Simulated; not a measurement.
# As2H (quartet): inputs that go wrong at distance As1–As2 = 2.278 Å

2 inputs are run for As2H (quartet) as typed; the log has to tell whether the result can be used and what must change.

Method: the settings change from run to run; program: unnamed code, Gaussian basis.

47 further runs of the same task are left out: 43 that didn't finish, 4 set aside as unsound or not needed.

### 1 What is computed

The geometry derives from a PBE0/def2-TZVP stationary point (not a proven minimum). One bond is set to the value named and the two fragments are kept rigid. No spin-orbit coupling is included. The filled d shell of As may be among the frozen orbitals whatever the setting's name suggests; the logs give the count.

3 atoms, charge 0, spin multiplicity 4.

Atoms are counted from 1 here; the program's logs count them from 0.

Bond lengths: As1–As2 2.278 Å, As1–H3 1.530 Å. Angles: As2–As1–H3 92.0°.

Geometry (Å):

```xyz
3
charge 0, multiplicity 4
As    0.0000   -0.0319    1.1306
As    0.0000    0.0118   -1.1469
H     0.0000    1.4955    1.2123
```

### 2 Input 1

in.yaml reads:

```yaml
crystal:
  periodic: [false, false, false]
  atoms:
    - {symbol: As, position_ang: [0.000000, -0.031927, 1.130635]}
    - {symbol: As, position_ang: [0.000000, 0.011808, -1.146945]}
    - {symbol: H, position_ang: [0.000000, 1.495543, 1.212335]}
basis:
  gaussian: {orbitals: 6-31G}
correlation: {active_space: {window: {electrons: 5, orbitals: 5}}}
magnetization: {spin_polarized: true, initial_magnetization: 3}
```

Launch:

```
dft run in.yaml --threads 1 --pin off --events-out ev --progress --plain --max-ram 2393MiB
```

The log of the run:

```text
Error: invalid value for `correlation.active_space`: it starts from restricted Hartree–Fock orbitals; set hamiltonian.xc: hf without magnetization.spin_polarized
```

It took 0.1 s on 1 thread of AMD EPYC, shared host.

**Diagnosis.** The run was refused. An active space is asked on unrestricted orbitals. Fix: drop spin_polarized: true.

### 3 Input 2

in.yaml reads:

```yaml
crystal:
  periodic: [false, false, false]
  atoms:
    - {symbol: As, position_ang: [0.000000, -0.031927, 1.130635]}
    - {symbol: As, position_ang: [0.000000, 0.011808, -1.146945]}
    - {symbol: H, position_ang: [0.000000, 1.495543, 1.212335]}
basis:
  gaussian: {orbitals: cc-pVDZ}
magnetization: {spin_polarized: false, initial_magnetization: 3}
hamiltonian: {xc: pbe}
correlation: {method: sc_nevpt2, electrons: valence, active_space: {window: {electrons: 5, orbitals: 5}}}
accuracy: high
scf: {lower_state_search: off}
```

Launched as before.

The log of the run:

```text
Error: invalid value for `correlation.active_space`: it starts from restricted Hartree–Fock orbitals; set hamiltonian.xc: hf without magnetization.spin_polarized
```

Run time: 0.1 s. Hardware: 1 thread of AMD EPYC, shared host.

**Diagnosis.** The run was refused. An active space is asked on a functional's orbitals. To mend it, start from Hartree-Fock.

### 4 How the runs ended

```tsv
input	level	ended	cause	time
1	CASSCF(5,5)/6-31G	refused	an active space is asked on unrestricted orbitals	0.1 s
2	NEVPT2(5,5)/cc-pVDZ	refused	an active space is asked on a functional's orbitals	0.1 s
```

2 refused.
